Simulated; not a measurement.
**CsAg2: further runs on a relaxed guess**

Program: an electronic-structure code. Level of theory: DFT PBE, scalar-relativistic, plane waves, PAW. These are calculated values, not measurements.

### 1 The structure to begin with

Symmetry: P6/mmm, No. 191, hexagonal system. Conventional cell: a = 4.852 Å, b = 4.852 Å, c = 5.457 Å, α = 90.00°, β = 90.00°, γ = 120.00°. Cs (site symmetry 6/mmm) is surrounded by 12 Ag at 3.91 Å. Around Ag (site symmetry -6m2) lie 3 Ag at 2.80 Å.

Coordinates:

```cif
data_structure
_symmetry_space_group_name_H-M 'P6/mmm'
_symmetry_Int_Tables_number 191
_cell_length_a 4.8522
_cell_length_b 4.8522
_cell_length_c 5.4572
_cell_angle_alpha 90.000
_cell_angle_beta 90.000
_cell_angle_gamma 120.000
_cell_volume 111.27
loop_
_atom_site_label
_atom_site_type_symbol
_atom_site_symmetry_multiplicity
_atom_site_Wyckoff_symbol
_atom_site_fract_x
_atom_site_fract_y
_atom_site_fract_z
_atom_site_occupancy
Cs1 Cs 1 b 0.00000 0.00000 0.50000 1
Ag1 Ag 2 c 0.33333 0.66667 0.00000 1
```

The cell was relaxed beforehand at this level, starting from a generated guess, and another structure or a mixture of phases may lie lower. At a tolerance of 0.05 Å it has space group P6/mmm (No. 191); it has 37.09 Å³/atom, an uncorrected energy of +0.08 eV/atom over the elements.

### 2 Electronic structure at the relaxed geometry

Contents of input.yaml:

```yaml
crystal:
  lattice:
    - [4.8522243964, 0.0, 0.0]
    - [-2.4261121982, 4.2021495921, 0.0]
    - [0.0, 0.0, 5.4572464316]
  atoms:
    - { symbol: Cs, position: [0.0, 0.0, 0.5] }
    - { symbol: Ag, position: [0.3333333333, 0.6666666667, 0.0] }
    - { symbol: Ag, position: [0.6666666667, 0.3333333333, 0.0] }
basis:
  ecutwfc: 420
kpoints:
  mp_grid: { grid: [12, 12, 10] }
  band_path:
    path:
      - [[0.0, 0.0, 0.0], [0.5, 0.0, 0.0], [0.33333333, 0.33333333, 0.0], [0.0, 0.0, 0.0], [0.0, 0.0, 0.5], [0.5, 0.0, 0.5], [0.33333333, 0.33333333, 0.5], [0.0, 0.0, 0.5]]
      - [[0.5, 0.0, 0.5], [0.5, 0.0, 0.0]]
      - [[0.33333333, 0.33333333, 0.5], [0.33333333, 0.33333333, 0.0]]
    npoints: 14
hamiltonian:
  xc: pbe
scf:
  occupations: { method: gaussian, width: 0.1 }
  n_extra_bands: 7
output:
  forces: true
  stress: true
  eigenvalues: true
  populations: true
  dos: { projected: true, de: 0.02, nscf_kmesh: { grid: [15, 15, 12] } }
  bader: true
  write_density: true
  write_potential: true
  elf: true
  volumetric_format: npy
```

Launch:

```sh
$ dft run input.yaml --threads 1 --pin off --max-ram 2048MiB --backend cpu --events-out ev --progress --plain --runs-dir out
```

What time and memory should one allow on 1 thread of Arm Neoverse N1, shared host?

About 1.9 min, with a peak of 0.68 GiB.
